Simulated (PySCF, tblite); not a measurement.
# AlGeH₁₀NO₃Si₂, a small molecule taken as a stand-in for a surface group (Ge site with back bonds [H], [H], N([SiH3])[SiH3]): infrared bands, NMR shifts, core binding energies and electronic excitations, part 2 of 2

tblite 0.8.0 and PySCF 2.14.0. Atoms count from 0, parts from 1.

## (6) TDDFT and polarisability: B3LYP/6-31G*

What the job is given:

```
{"job": {"kind": "uv", "xc": "B3LYP", "basis": "6-31G*", "nstates": 3, "ntriplets": 4, "tda": false}, "charge": 0, "multiplicity": 1}
Ge    -0.402329    -1.099443     1.159785
N      0.887957     0.353699     1.078900
Si     0.187841     1.743397     0.308889
Si     2.410171    -0.205579     1.692094
O     -1.167166    -1.235132    -0.418455
Al    -1.663331    -0.520998    -1.880838
O     -0.943263    -0.937836    -3.348174
O     -3.046001     0.431551    -1.911015
H      0.283718    -2.392595     1.427096
H     -1.425904    -0.781199     2.187803
H     -1.144175     2.008432     0.857492
H      1.050169     2.885971     0.562579
H      0.060270     1.578359    -1.145514
H      2.253414    -0.728668     3.050739
H      3.341235     0.908848     1.712076
H      2.964986    -1.284647     0.873641
H     -0.177492    -1.487684    -3.505099
H     -3.470100     0.763522    -2.701999
```

With the program's defaults for keys left out, this is: TDDFT B3LYP/6-31G*, vertical, gas phase, core orbitals frozen in the response.

Output:

```text
coarse grid: 71976 points
cycle   1  E = -3184.3869045829  dE =  1.940e-01  |g| = 1.521e+00  |ddm| = 3.990e+00
cycle   2  E = -3183.3711939060  dE =  1.016e+00  |g| = 2.684e+00  |ddm| = 3.351e+00
cycle   3  E = -3184.8026287912  dE = -1.431e+00  |g| = 2.409e-01  |ddm| = 2.486e+00
cycle   4  E = -3184.8088671026  dE = -6.238e-03  |g| = 1.687e-01  |ddm| = 3.010e-01
cycle   5  E = -3184.8141038930  dE = -5.237e-03  |g| = 3.231e-02  |ddm| = 1.327e-01
cycle   6  E = -3184.8142692806  dE = -1.654e-04  |g| = 8.642e-03  |ddm| = 2.973e-02
cycle   7  E = -3184.8142818886  dE = -1.261e-05  |g| = 3.601e-03  |ddm| = 8.967e-03
cycle   8  E = -3184.8142843519  dE = -2.463e-06  |g| = 6.688e-04  |ddm| = 3.118e-03
final grid: 147120 points
cycle   9  E = -3184.8143232586  dE =  9.084e-08  |g| = 1.074e-03  |ddm| = 1.947e-03
cycle  10  E = -3184.8143227087  dE =  5.499e-07  |g| = 1.941e-03  |ddm| = 2.363e-03
cycle  11  E = -3184.8143234860  dE = -7.773e-07  |g| = 1.598e-04  |ddm| = 1.567e-03
cycle  12  E = -3184.8143234905  dE = -4.557e-09  |g| = 2.708e-05  |ddm| = 1.286e-04
cycle  13  E = -3184.8143234907  dE = -1.473e-10  |g| = 6.705e-06  |ddm| = 2.542e-05
converged SCF energy = -3184.8143234907

Static polarisability (au): isotropic 97.863, principal 87.469 94.946 111.175

Singlet excitations
state   eV       nm        f      main configurations
  1   5.6232    220.5   0.00139   H->L 0.96
  2   5.8674    211.3   0.00979   H->L+1 0.97
  3   6.4482    192.3   0.01390   H-1->L 0.86, H-2->L 0.10

Triplet excitations (Tamm-Dancoff, eV): 5.3920 5.5930 6.1391 6.2365
```

Wall time 59 s (1 thread of Arm Neoverse N1, shared host); peak memory 0.9 GiB.

The orbitals next to the gap, with their largest atomic shares:

```
orbital     eV                         atoms
 HOMO−3  -8.38     O4 40 %, N1 14 %, O6 10 %
 HOMO−2  -8.25      O6 45 %, O7 42 %, O4 5 %
 HOMO−1  -8.11     O4 46 %, O7 12 %, O6 10 %
   HOMO  -7.05     N1 64 %, H15 6 %, H12 6 %
   LUMO  -0.59   Al5 44 %, Ge0 21 %, Si2 7 %
 LUMO+1  -0.06  Ge0 27 %, Si3 27 %, Si2 24 %
 LUMO+2   0.86   Al5 32 %, Ge0 31 %, Si2 8 %
```

With each of the 3 states as a Gaussian band of 0.4 eV half-width at 1/e, the curve within the window shown has maxima at 195 nm (ε 630) L/(mol cm). Beyond the last state computed it falls off for lack of states. The curve at chosen wavelengths:

(nm, ε (L/mol/cm)): (184, 324), (187, 457), (189, 532), (192, 604), (194, 623), (197, 617), (199, 601), (202, 572), (204, 557), (207, 538), (209, 526), (212, 499), (214, 473), (217, 420), (219, 378), (222, 308), (224, 262), (227, 196), (229, 158), (232, 110), (234, 85), (237, 55), (239, 41), (242, 25), (244, 18), (247, 11)

Ground-state properties from the same run:

```
           property  computed
  dipole moment (D)      0.97
polarisability (Å³)     14.50
 HOMO–LUMO gap (eV)      6.45
      −ε(HOMO) (eV)      7.05
```

## (7) Excited states and response: KT2/def2-SVP

Same as in step 6 but for these lines:

```diff
@@ -1,2 +1,2 @@
-{"job": {"kind": "uv", "xc": "B3LYP", "basis": "6-31G*", "nstates": 3, "ntriplets": 4, "tda": false}, "charge": 0, "multiplicity": 1}
+{"job": {"kind": "uv", "xc": "KT2", "basis": "def2-SVP", "nstates": 10, "ntriplets": 0, "tda": false, "scf": {"diis": false, "max_cycle": 69}, "grid": 0}, "charge": 0, "multiplicity": 1}
 Ge    -0.402329    -1.099443     1.159785
```

Method: TDDFT KT2/def2-SVP, vertical, gas phase, core orbitals frozen in the response.

Output:

```text
final grid: 17840 points
cycle   1  E = -3203.5114422380  dE =  2.767e-01  |g| = 1.580e+00  |ddm| = 4.294e+00
cycle   2  E = -3200.9509083245  dE =  2.561e+00  |g| = 3.604e+00  |ddm| = 5.495e+00
cycle   3  E = -3195.8198475672  dE =  5.131e+00  |g| = 5.466e+00  |ddm| = 7.657e+00
cycle   4  E = -3129.4009456902  dE =  6.642e+01  |g| = 9.683e+00  |ddm| = 4.035e+01
cycle   5  E = -2623.1314226590  dE =  5.063e+02  |g| = 2.254e+01  |ddm| = 5.861e+01
cycle   6  E = -2637.4095977388  dE = -1.428e+01  |g| = 1.609e+01  |ddm| = 6.753e+01
cycle   7  E = -2082.0695639741  dE =  5.553e+02  |g| = 1.788e+01  |ddm| = 1.193e+02
cycle   8  E = -2621.1793620701  dE = -5.391e+02  |g| = 1.293e+01  |ddm| = 1.224e+02
cycle   9  E = -2019.8379118764  dE =  6.013e+02  |g| = 1.760e+01  |ddm| = 1.246e+02
cycle  10  E = -2628.6082254971  dE = -6.088e+02  |g| = 1.374e+01  |ddm| = 1.250e+02
[... 49 cycles left out ...]
cycle  60  E = -2628.6469052774  dE = -6.082e+02  |g| = 1.375e+01  |ddm| = 1.249e+02
cycle  61  E = -2020.4934723469  dE =  6.082e+02  |g| = 1.757e+01  |ddm| = 1.249e+02
cycle  62  E = -2628.6469052774  dE = -6.082e+02  |g| = 1.375e+01  |ddm| = 1.249e+02
cycle  63  E = -2020.4934723469  dE =  6.082e+02  |g| = 1.757e+01  |ddm| = 1.249e+02
cycle  64  E = -2628.6469052774  dE = -6.082e+02  |g| = 1.375e+01  |ddm| = 1.249e+02
cycle  65  E = -2020.4934723469  dE =  6.082e+02  |g| = 1.757e+01  |ddm| = 1.249e+02
cycle  66  E = -2628.6469052774  dE = -6.082e+02  |g| = 1.375e+01  |ddm| = 1.249e+02
cycle  67  E = -2020.4934723469  dE =  6.082e+02  |g| = 1.757e+01  |ddm| = 1.249e+02
cycle  68  E = -2628.6469052774  dE = -6.082e+02  |g| = 1.375e+01  |ddm| = 1.249e+02
cycle  69  E = -2020.4934723469  dE =  6.082e+02  |g| = 1.757e+01  |ddm| = 1.249e+02
SCF not converged, last energy = -2020.4934723469
```

It took 2.6 min on 1 thread of Arm Neoverse N1, shared host; peak memory 0.7 GiB.

Diagnosis: The SCF swings between two densities 608.15 Eh apart: plain iteration without DIIS overshoots. The remedy is to turn DIIS on. Numbers printed on the way are no properties of the molecule.

## (8) Outcome

What follows sums up all 2 parts.

| quantity | value |
| --- | --- |
| strongest single infrared mode (GFN1-xTB) | 840 cm⁻¹ |
| shieldings of H (PBE0/pcSseg-1) | H9 26.4, H8 26.4, H10 26.8, H11 26.8, H15 26.9, H14 26.9, H13 27.1, H12 27.1 ppm and more |
| Si2p binding energies, SCAN/pcX-2 | Si2 107.21, Si3 107.10 eV |
| N1s binding energies, SCAN/pcX-2 | N1 403.62 eV |
| O1s binding energies, SCAN/pcX-2 (standing for 1 of 3 atoms) | O4 536.96 eV |
| lowest singlet (B3LYP/6-31G*) | 5.62 eV (220 nm), f = 0.001 |
| brightest single state of those computed | state 3, 6.45 eV, f = 0.014 |
| lowest triplet | 5.39 eV |
| runs | 6, of which 1 failed and 0 ended on unsound input |

No mode is imaginary at GFN1-xTB; the softest lies at 19 cm⁻¹. Si2 (silicon bonded to N, 3 H) binds its Si2p electron 0.11 eV more tightly than Si3 (silicon bonded to N, 3 H). The first singlet state (HOMO→LUMO 0.96) lies at 5.62 eV and is weak; of the 3 states computed, the strongest absorption comes from state 3 at 6.45 eV (the last computed, so partners may be missing). The lowest triplet lies 0.23 eV below the lowest singlet (triplets in Tamm-Dancoff, singlets in full TDDFT). Spin-orbit coupling is left out, which matters for shieldings and couplings at and beside the heavy atoms. A capped cluster stands for the solid here, so long-range fields and strain are missing, and bands or shifts of the capping hydrogens have no counterpart in it.
